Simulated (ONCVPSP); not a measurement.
# Pseudopotential generation for cobalt: ONCV, PBE

Do these settings give a usable potential? It is generated, then checked for transferability, scattering, ghosts and hardness.

Program: ONCVPSP 4.0.1.1 (patched build). Reference atom: PBE, scalar-relativistic, spherical and spin-unpolarised. All values are calculated.

## Step 1: The atom and the settings

The settings as typed:

```
element                 : cobalt (Co, Z = 27)
type                    : optimised norm-conserving Vanderbilt (ONCV)
frozen core             : [Ne]
valence charge          : 17
reference configuration : 3s2 3p6 3d7 4s2
partial waves           : 3s+4s: rc 1.50 bohr, ncon 3, nbas 7, qcut 9.3 1/bohr, 2 projectors; 3p: rc 1.20 bohr, ncon 3, nbas 6, qcut 14.2 1/bohr, 2 projectors, debl 0.6 Ha; 3d: rc 1.15 bohr, ncon 3, nbas 8, qcut 16.3 1/bohr, 2 projectors, debl 0.4 Ha; f scattering state at 0.13 Ha: rc 1.35 bohr, ncon 4, nbas 8, qcut 8.6 1/bohr, 2 projectors, debl 0.4 Ha
local potential         : polynomial inside 0.90 bohr (lpopt 5, dvloc0 0 Ha)
core correction         : Teter function, fcfact 4, rcfact 1.1
```

An earlier all-electron run gives the scale for the radii.

All-electron outer shells of the reference configuration (PBE, scalar-relativistic, ld1.x):

| shell | level (eV) | outermost node (bohr) | outermost maximum (bohr) |
| --- | --- | --- | --- |
| 2p | -769.94 | – | 0.17 |
| 3s | -102.40 | 0.31 | 0.66 |
| 3p | -65.64 | 0.28 | 0.68 |
| 3d | -8.20 | – | 0.66 |
| 4s | -5.47 | 0.96 | 2.32 |
| 4p | -1.28 | 1.05 | 3.25 |

## Step 2: Generating the potential

Co.dat

```
# ATOM AND REFERENCE CONFIGURATION
# atsym  z   nc   nv     iexc    psfile
  Co 27.00    3    4        4      upf
#
#   n    l    f
    1    0    2.00
    2    0    2.00
    2    1    6.00
    3    0    2.00
    3    1    6.00
    3    2    7.00
    4    0    2.00
#
# PSEUDOPOTENTIAL AND OPTIMIZATION
# lmax
    3
#
#   l,   rc,      ep,       ncon, nbas, qcut
    0    1.50    0.00    3    7    9.30
    1    1.20    0.00    3    6   14.20
    2    1.15    0.00    3    8   16.30
    3    1.35    0.13    4    8    8.60
#
# LOCAL POTENTIAL
# lloc, lpopt,  rc(5),   dvloc0
    4    5    0.90    0.00
#
# VANDERBILT-KLEINMAN-BYLANDER PROJECTORs
# l, nproj, debl
    0    2    2.40
    1    2    0.60
    2    2    0.40
    3    2    0.40
#
# MODEL CORE CHARGE
# icmod, fcfact, rcfact
    3    4.00    1.10
#
# LOG DERIVATIVE ANALYSIS
# epsh1, epsh2, depsh
   -5.00    5.00    0.04
#
# OUTPUT GRID
# rlmax, drl
    6.00    0.01
#
# TEST CONFIGURATIONS
# ncnf
    4
# nvcnf
#   n    l    f
    4
    3    0    2.00
    3    1    6.00
    3    2    7.00
    4    0    1.00
#
    4
    3    0    2.00
    3    1    6.00
    3    2    7.00
    4    0    0.00
#
    4
    3    0    2.00
    3    1    6.00
    3    2    6.00
    4    0    0.00
#
    4
    3    0    1.00
    3    1    6.00
    3    2    7.00
    4    0    2.00
#
```

On the command line:

```
$ oncvpsp.x < Co.dat > Co.out
```

The output, Co.out (without the consistency checks and plot data):

```text
ONCVPSP  (Optimized Norm-Conservinng Vanderbilt PSeudopotential)
scalar-relativistic version 4.0.1.1, modified

#   n    l    f        energy (Ha)
    1    0    2.00    -2.7904129E+02
    2    0    2.00    -3.3037771E+01
    2    1    6.00    -2.8294827E+01
    3    0    2.00    -3.7633027E+00
    3    1    6.00    -2.4121014E+00
    3    2    7.00    -3.0149814E-01
    4    0    2.00    -2.0102196E-01

Reference configufation results
  iterations    28
  all-electron total energy (Ha)   -1.39314596D+03

Begin loop to  construct optimized pseudo wave functions
and semi-local pseudopoentials for all angular momenta

Calculating optimized projector #   1

 for l=   0

    Fraction of norm inside rc  0.980170
    Optimizing pswf for qcut=   9.29 a_B^-1,  ecut=  43.16 Ha
    Residual kinetic energy error=  7.91D-08 Ha

    Energy error per electron        Cutoff
         Ha          eV             Ha
         0.01000     0.27211       10.29
         0.00100     0.02721       18.19
         0.00010     0.00272       28.38
         0.00001     0.00027       33.83

Calculating optimized projector #   2

 for l=   0

    Fraction of norm inside rc  0.070512
    Optimizing pswf for qcut=   9.29 a_B^-1,  ecut=  43.16 Ha
    Residual kinetic energy error=  6.13D-08 Ha

    Energy error per electron        Cutoff
         Ha          eV             Ha
         0.01000     0.27211        7.58
         0.00100     0.02721       11.87
         0.00010     0.00272       26.86
         0.00001     0.00027       33.37

WARNING wellstate: negative energy specified for n= 4 l=  1
WARNING scattering state with energy  0.25000000
WARNING will be used for the first projector

   Wellstate for l =  1  n =  4
     eigenvalue =   0.2500
     asymptotic potential =   0.7500
     half-point radius =  3.1822

Calculating optimized projector #   1

 for l=   1

    Fraction of norm inside rc  0.878530
    Optimizing pswf for qcut=  14.20 a_B^-1,  ecut= 100.75 Ha
    Residual kinetic energy error=  8.55D-09 Ha

    Energy error per electron        Cutoff
         Ha          eV             Ha
         0.01000     0.27211       29.35
         0.00100     0.02721       37.45
         0.00010     0.00272       44.35
         0.00001     0.00027       49.85

Calculating optimized projector #   2

 for l=   1

    Fraction of norm inside rc  0.049045
    Optimizing pswf for qcut=  14.20 a_B^-1,  ecut= 100.75 Ha
    Residual kinetic energy error=  6.35D-10 Ha

    Energy error per electron        Cutoff
         Ha          eV             Ha
         0.01000     0.27211       22.35
         0.00100     0.02721       31.15
         0.00010     0.00272       38.53
         0.00001     0.00027       44.95

   Wellstate for l =  2  n =  4
     eigenvalue =   0.0985
     asymptotic potential =   0.5985
     half-point radius = 15.6801

Calculating optimized projector #   1

 for l=   2

    Fraction of norm inside rc  0.656184
    Optimizing pswf for qcut=  16.31 a_B^-1,  ecut= 133.03 Ha
    Residual kinetic energy error=  1.86D-07 Ha

    Energy error per electron        Cutoff
         Ha          eV             Ha
         0.01000     0.27211       69.64
         0.00100     0.02721       85.19
         0.00010     0.00272       98.00
         0.00001     0.00027      108.71

Calculating optimized projector #   2

 for l=   2

    Fraction of norm inside rc  0.010956
    Optimizing pswf for qcut=  16.31 a_B^-1,  ecut= 133.03 Ha
    Residual kinetic energy error=  1.15D-10 Ha

    Energy error per electron        Cutoff
         Ha          eV             Ha
         0.01000     0.27211       35.97
         0.00100     0.02721       57.86
         0.00010     0.00272       75.43
         0.00001     0.00027       90.37

   Wellstate for l =  3  n =  4
     eigenvalue =   0.1300
     asymptotic potential =   0.6300
     half-point radius = 21.0146

   Wellstate for l =  3  n =  5
     eigenvalue =   0.5300
     asymptotic potential =   1.0300
     half-point radius = 10.4890

Calculating optimized projector #   1

 for l=   3

    Fraction of norm inside rc  0.000006
    Optimizing pswf for qcut=   8.61 a_B^-1,  ecut=  37.08 Ha
    Residual kinetic energy error=  1.39D-09 Ha

    Energy error per electron        Cutoff
         Ha          eV             Ha
         0.01000     0.27211        0.24
         0.00100     0.02721        0.45
         0.00010     0.00272        1.10
         0.00001     0.00027        3.07

Calculating optimized projector #   2

 for l=   3

    Fraction of norm inside rc  0.000623
    Optimizing pswf for qcut=   8.61 a_B^-1,  ecut=  37.08 Ha
    Residual kinetic energy error=  1.70D-07 Ha

    Energy error per electron        Cutoff
         Ha          eV             Ha
         0.01000     0.27211        1.44
         0.00100     0.02721        3.62
         0.00010     0.00272       11.15
         0.00001     0.00027       22.05

Construct Vanderbilt / Kleinmman-Bylander projectors

B matrix Hermiticity error, ll=   0
   1   2    3.5063E-04

  Orthonormal projector coefficients  1.1282E+01  1.8750E+00

B matrix Hermiticity error, ll=   1
   1   2    3.0456E-04

  Orthonormal projector coefficients  5.3034E+00  8.0124E-01

B matrix Hermiticity error, ll=   2
   1   2    1.3515E-05

  Orthonormal projector coefficients -1.2129E+01 -2.7436E+00

B matrix Hermiticity error, ll=   3
   1   2    2.9847E-09

  Orthonormal projector coefficients -2.9927E+01 -1.9622E+00

Model core correction analysis
  based on d2Exc/dn_idn_j

d2excae - all-electron derivatives

   -4.339375D-02   -4.017488D-02   -2.886895D-02   -1.929596D-03
   -4.017511D-02   -3.846471D-02   -2.849927D-02   -2.298839D-03
   -2.886939D-02   -2.849953D-02   -2.608453D-02   -6.826850D-03
   -1.929424D-03   -2.298500D-03   -6.825291D-03   -3.164991D-02

d2excps - pseudofunction derivatives with no core correction

   -5.329064D-02   -4.087312D-02   -3.108176D-02   -2.736339D-03
   -4.087460D-02   -3.946180D-02   -3.152720D-02   -2.326601D-03
   -3.108254D-02   -3.152742D-02   -2.793311D-02   -6.877880D-03
   -2.736635D-03   -2.326258D-03   -6.876326D-03   -3.170298D-02

rms 2nd derivative error    2.880750E-03

rmatch, rhocmatch    0.3850   57.6598

Teter function model core charge with specified parameters

d2excps - pseudofunction derivatives with core correction

   -4.295414D-02   -3.931145D-02   -3.079502D-02   -2.049123D-03
   -3.931149D-02   -3.900511D-02   -3.139003D-02   -2.222659D-03
   -3.079525D-02   -3.139024D-02   -2.788399D-02   -6.858025D-03
   -2.048949D-03   -2.222314D-03   -6.856470D-03   -3.165735D-02

rms 2nd derivative error    1.355272E-03

Pseudoatom total energy -145.704437

Diagnostic tests using Vanderbilt-Kleinman-Bylander pseudopotentials
  1 or more projectors used as specified by nproj input data

   l    rcore       rmatch      e in        delta e   norm test  slope test

   0   1.5058780   1.5515998  -3.7633027   0.0000045   1.0002078   1.0001815
   0   1.5058780   1.5515998  -0.2010220   0.0000038   1.0000319   1.0000152

   1   1.2068812   1.2435247  -2.4121014   0.0000000   1.0001637   1.0001807
   1   1.2068812   1.2435247   0.2500000   0.0000566   1.0003535   1.0003535

   2   1.1504842   1.1854154  -0.3014981  -0.0000074   1.0001204   1.0001219
   2   1.1504842   1.1854154   0.0985019  -0.0000069   1.0002116   1.0002116

   3   1.3521540   1.3932083   0.1300000   0.0000371   1.0000510   1.0000510
   3   1.3521540   1.3932083   0.5300000   0.0000445   1.0000593   1.0000593

 Testing for bound ghosts
   n   l    E NL Schr. Eq   E Basis Diag.   E Cutoff

   1   0       -3.763298       -3.763296     84.19
   2   0       -0.201018       -0.131739     84.19

   2   1       -2.412101       -2.412044    106.74

   3   2       -0.301506       -0.290151    260.12

 Testing for highly-localized positive-energy ghosts
       l    <radius>/rc     E Basis Diag.   E Cutoff

       3        0.981354       97.489777    209.87  WARNING - GHOST(+)

Test configuration 0

   n   l     f        eae           eps        diff
   1   0  2.0000 -279.04129361
   2   0  2.0000  -33.03777093
   2   1  6.0000  -28.29482653
   3   0  2.0000   -3.76330270   -3.76329821    4.48D-06
   3   1  6.0000   -2.41210144   -2.41210144    0.00D+00
   3   2  7.0000   -0.30149814   -0.30150555   -7.41D-06
   4   0  2.0000   -0.20102196   -0.20101812    3.84D-06

    Total energies and differences
      AE_ref= -1.39314596D+03  AE_tst= -1.39314596D+03  dif=  0.00D+00
      PS_ref= -1.45704437D+02  PS_tst= -1.45704437D+02  dif=  1.59D-12
      PSP excitation error= -1.59D-12

Test configuration 1

   n   l     f        eae           eps        diff
   1   0  2.0000 -279.36759378
   2   0  2.0000  -33.35691557
   2   1  6.0000  -28.61456758
   3   0  2.0000   -4.08745788   -4.08736486    9.30D-05
   3   1  6.0000   -2.73676600   -2.73668119    8.48D-05
   3   2  7.0000   -0.62324404   -0.62336118   -1.17D-04
   4   0  1.0000   -0.46903058   -0.46899413    3.65D-05

    Total energies and differences
      AE_ref= -1.39314596D+03  AE_tst= -1.39281409D+03  dif=  3.32D-01
      PS_ref= -1.45704437D+02  PS_tst= -1.45372554D+02  dif=  3.32D-01
      PSP excitation error= -1.55D-05

Test configuration 2

   n   l     f        eae           eps        diff
   1   0  2.0000 -279.74961545
   2   0  2.0000  -33.72818336
   2   1  6.0000  -28.98672406
   3   0  2.0000   -4.46431717   -4.46432935   -1.22D-05
   3   1  6.0000   -3.11384592   -3.11371959    1.26D-04
   3   2  7.0000   -0.99457889   -0.99490402   -3.25D-04

    Total energies and differences
      AE_ref= -1.39314596D+03  AE_tst= -1.39219723D+03  dif=  9.49D-01
      PS_ref= -1.45704437D+02  PS_tst= -1.44755697D+02  dif=  9.49D-01
      PSP excitation error= -1.55D-05

Test configuration 3

   n   l     f        eae           eps        diff
   1   0  2.0000 -280.48161099
   2   0  2.0000  -34.48219464
   2   1  6.0000  -29.73874515
   3   0  2.0000   -5.17238321   -5.17572255   -3.34D-03
   3   1  6.0000   -3.81319088   -3.81382337   -6.32D-04
   3   2  6.0000   -1.65982375   -1.65949095    3.33D-04

    Total energies and differences
      AE_ref= -1.39314596D+03  AE_tst= -1.39087905D+03  dif=  2.27D+00
      PS_ref= -1.45704437D+02  PS_tst= -1.43437330D+02  dif=  2.27D+00
      PSP excitation error= -1.96D-04

Test configuration 4

   n   l     f        eae           eps        diff
   1   0  2.0000 -279.82367258
   2   0  2.0000  -33.72602282
   2   1  6.0000  -28.99104359
   3   0  1.0000   -4.38331476   -4.40119757   -1.79D-02
   3   1  6.0000   -3.02415054   -3.02886184   -4.71D-03
   3   2  7.0000   -0.87496171   -0.87828558   -3.32D-03
   4   0  2.0000   -0.53787769   -0.53815045   -2.73D-04

    Total energies and differences
      AE_ref= -1.39314596D+03  AE_tst= -1.38908507D+03  dif=  4.06D+00
      PS_ref= -1.45704437D+02  PS_tst= -1.41634379D+02  dif=  4.07D+00
      PSP excitation error= -9.17D-03
```

Wall time 3.5 s (1 thread of Intel Xeon 6975P-C, shared host).

The projector energies used in the p channel were -2.412, 0.250 Ha; the program set a typed value aside.

Partial waves on a coarse radial grid (AE all-electron, PS pseudo):

| r (bohr) | 3p AE | 3p PS | 3s AE | 3s PS |
| --- | --- | --- | --- | --- |
| 0.075 | -0.4524 | 0.0411 | -0.0220 | 0.2115 |
| 0.150 | -0.6140 | 0.1570 | -0.6365 | 0.4155 |
| 0.225 | -0.3406 | 0.3297 | -0.5505 | 0.6046 |
| 0.300 | 0.0966 | 0.5329 | -0.0920 | 0.7721 |
| 0.375 | 0.5148 | 0.7378 | 0.4189 | 0.9123 |
| 0.450 | 0.8377 | 0.9185 | 0.8302 | 1.0206 |
| 0.525 | 1.0486 | 1.0560 | 1.0989 | 1.0939 |
| 0.600 | 1.1604 | 1.1411 | 1.2363 | 1.1318 |
| 0.675 | 1.1939 | 1.1727 | 1.2704 | 1.1351 |
| 0.750 | 1.1722 | 1.1579 | 1.2338 | 1.1072 |
| 0.825 | 1.1145 | 1.1074 | 1.1531 | 1.0532 |
| 0.900 | 1.0355 | 1.0329 | 1.0488 | 0.9790 |
| 0.975 | 0.9460 | 0.9453 | 0.9349 | 0.8912 |
| 1.050 | 0.8531 | 0.8530 | 0.8208 | 0.7964 |
| 1.125 | 0.7617 | 0.7616 | 0.7122 | 0.7003 |
| 1.200 | 0.6749 | 0.6748 | 0.6124 | 0.6074 |
| 1.275 | 0.5943 | 0.5942 | 0.5226 | 0.5210 |
| 1.350 | 0.5207 | 0.5206 | 0.4433 | 0.4429 |
| 1.425 | 0.4543 | 0.4542 | 0.3742 | 0.3741 |
| 1.500 | 0.3951 | 0.3950 | 0.3146 | 0.3145 |
| 1.575 | 0.3426 | 0.3426 | 0.2635 | 0.2635 |
| 1.650 | 0.2964 | 0.2964 | 0.2201 | 0.2201 |
| 1.725 | 0.2560 | 0.2559 | 0.1834 | 0.1834 |
| 1.800 | 0.2206 | 0.2206 | 0.1525 | 0.1525 |
| 1.875 | 0.1899 | 0.1899 | 0.1266 | 0.1266 |
| 1.950 | 0.1633 | 0.1633 | 0.1049 | 0.1049 |

Densities times 4π (e/bohr³); a dash where the program caps the true core:

| r (bohr) | pseudo valence | true core | model core |
| --- | --- | --- | --- |
| 0.075 | 18.89 | – | 208.7 |
| 0.225 | 34.39 | – | 92.05 |
| 0.375 | 55.7 | 67.75 | 15.25 |
| 0.525 | 56.37 | 5.958 | 0.504 |
| 0.675 | 39.66 | 0.4886 | 0.003529 |
| 0.825 | 23.16 | 0.03944 | 0.0001118 |
| 0.975 | 12.63 | 0.003192 | 0.0001309 |
| 1.125 | 6.801 | 0.0002625 | 2.097e-05 |
| 1.275 | 3.742 | 2.205e-05 | 0 |
| 1.425 | 2.16 | 1.869e-06 | 0 |
| 1.575 | 1.329 | 1.75e-07 | 0 |
| 1.725 | 0.8731 | 0 | 0 |
| 1.875 | 0.609 | 0 | 0 |

## Step 3: Transferability, from the output's test configurations

Excitation and ionisation energies from 3s2 3p6 3d7 4s2, with the error of the potential.

| valence configuration | charge | ΔE all-electron (eV) | error AE − PS (meV) |
| --- | --- | --- | --- |
| 3s2 3p6 3d7 4s1 | +1 | 9.031 | -0.4 |
| 3s2 3p6 3d7 4s0 | +2 | 25.816 | -0.4 |
| 3s2 3p6 3d6 4s0 | +3 | 61.686 | -5.3 |
| 3s1 3p6 3d7 4s2 | +1 | 110.502 | -250 |

## Step 4: Does it scatter like the atom?

Taken from the files of the generation run. The phase is arctan(r·R′/R) of the radial function R, unwrapped, with energies in Ha. A pole is an energy at which the radial function vanishes at the test radius. The pseudo phase is shifted by a multiple of π to meet the all-electron one at the reference energy. Levels narrower than the energy grid can be missing from the poles. The last column is the largest difference on the grid between −0.5 and +0.5 Ha.

| channel | radius (bohr) | reference (Ha) | poles AE | poles PS | window around the reference with phases within 0.05 rad (Ha) | largest difference near zero (rad) |
| --- | --- | --- | --- | --- | --- | --- |
| s | 1.52 | -0.20 | -3.54 | -3.54 | the whole range | 0.000 |
| p | 1.22 | -2.41 | -1.30 | -1.30 | the whole range | 0.000 |
| d | 1.16 | -0.30 | 1.21 | 1.21 | the whole range | 0.000 |
| f | 1.37 | 0.13 | none | none | the whole range | 0.000 |

Phases (rad) along the scan:

| E (Ha) | s AE | s PS | p AE | p PS |
| --- | --- | --- | --- | --- |
| -4.96 | 1.153 | 1.153 | 0.976 | 0.976 |
| -4.48 | 0.960 | 0.959 | 0.825 | 0.825 |
| -4.00 | -0.574 | -0.574 | 0.538 | 0.539 |
| -3.52 | -1.584 | -1.584 | -0.034 | -0.034 |
| -3.04 | -1.747 | -1.747 | -0.748 | -0.748 |
| -2.56 | -1.832 | -1.832 | -1.173 | -1.173 |
| -2.08 | -1.905 | -1.905 | -1.388 | -1.388 |
| -1.60 | -1.986 | -1.986 | -1.514 | -1.514 |
| -1.12 | -2.092 | -2.092 | -1.600 | -1.600 |
| -0.64 | -2.250 | -2.251 | -1.667 | -1.667 |
| -0.16 | -2.512 | -2.512 | -1.726 | -1.726 |
| 0.32 | -2.952 | -2.953 | -1.782 | -1.782 |
| 0.80 | -3.514 | -3.514 | -1.841 | -1.841 |
| 1.28 | -3.945 | -3.947 | -1.907 | -1.907 |
| 1.76 | -4.200 | -4.202 | -1.989 | -1.989 |
| 2.24 | -4.351 | -4.354 | -2.095 | -2.095 |
| 2.72 | -4.449 | -4.452 | -2.245 | -2.245 |
| 3.20 | -4.517 | -4.520 | -2.468 | -2.468 |
| 3.68 | -4.568 | -4.572 | -2.801 | -2.801 |
| 4.16 | -4.608 | -4.612 | -3.231 | -3.233 |
| 4.64 | -4.641 | -4.646 | -3.640 | -3.642 |

## Step 5: Plane-wave cutoff and ghosts

Read off the output, the cutoffs (Ha) at which the residual kinetic energy of the hardest occupied pseudo-wave falls to 1 and 0.1 mHa per electron: 85 Ha and 98 Ha.

The program's own ghost test: no bound ghost flagged; GHOST(+) flagged for f at 2652.8 eV.

Cutoff (Ha) at which the first wave of each channel reaches a given error (Ha per electron):

| error | s | p | d | f |
| --- | --- | --- | --- | --- |
| 1.0e-02 | 10.3 | 29.4 | 69.6 | 0.2 |
| 3.2e-03 | 11.9 | 33.7 | 77.7 | 0.3 |
| 1.0e-03 | 18.2 | 37.4 | 85.2 | 0.5 |
| 3.2e-04 | 24.7 | 41.3 | 91.9 | 0.7 |
| 1.0e-04 | 28.4 | 44.4 | 98.0 | 1.1 |
| 3.2e-05 | 31.3 | 47.1 | 103.5 | 1.8 |
| 1.0e-05 | 33.8 | 49.8 | 108.7 | 3.1 |

## Step 6: Summary of results

```
                                                quantity                          value
  cutoffs for 1 and 0.1 mHa per electron, occupied waves                85 Ha and 98 Ha
                                            bound ghosts                     none found
                                          GHOST(+) flags                   f at 2653 eV
                            largest test error (AE − PS)  -250 meV, for 3s1 3p6 3d7 4s2
largest phase difference near zero energy, channels read                      0.000 rad
 rms error of d²Exc/dn², without and with the model core              2.88 and 1.36 mHa
                 projector energies reset by the program            p: -2.412, 0.250 Ha
```

In words: By total energies transferability is fair for so large an energy: the largest error is 250 meV on 110.5 eV, for 3s1 3p6 3d7 4s2. That test lies far up in energy; among those under 40 eV, nearer to bonding, the largest error is 0.4 meV. It counts as very hard, with 85 Ha needed at the looser tolerance. At the looser tolerance the 3d wave is the slowest; 3p needs 37 Ha. The program's ghost test flags no bound state. Near zero energy the phases of the channels with partial waves agree within 0.001 rad. The program also flags highly localised states, GHOST(+) (f).
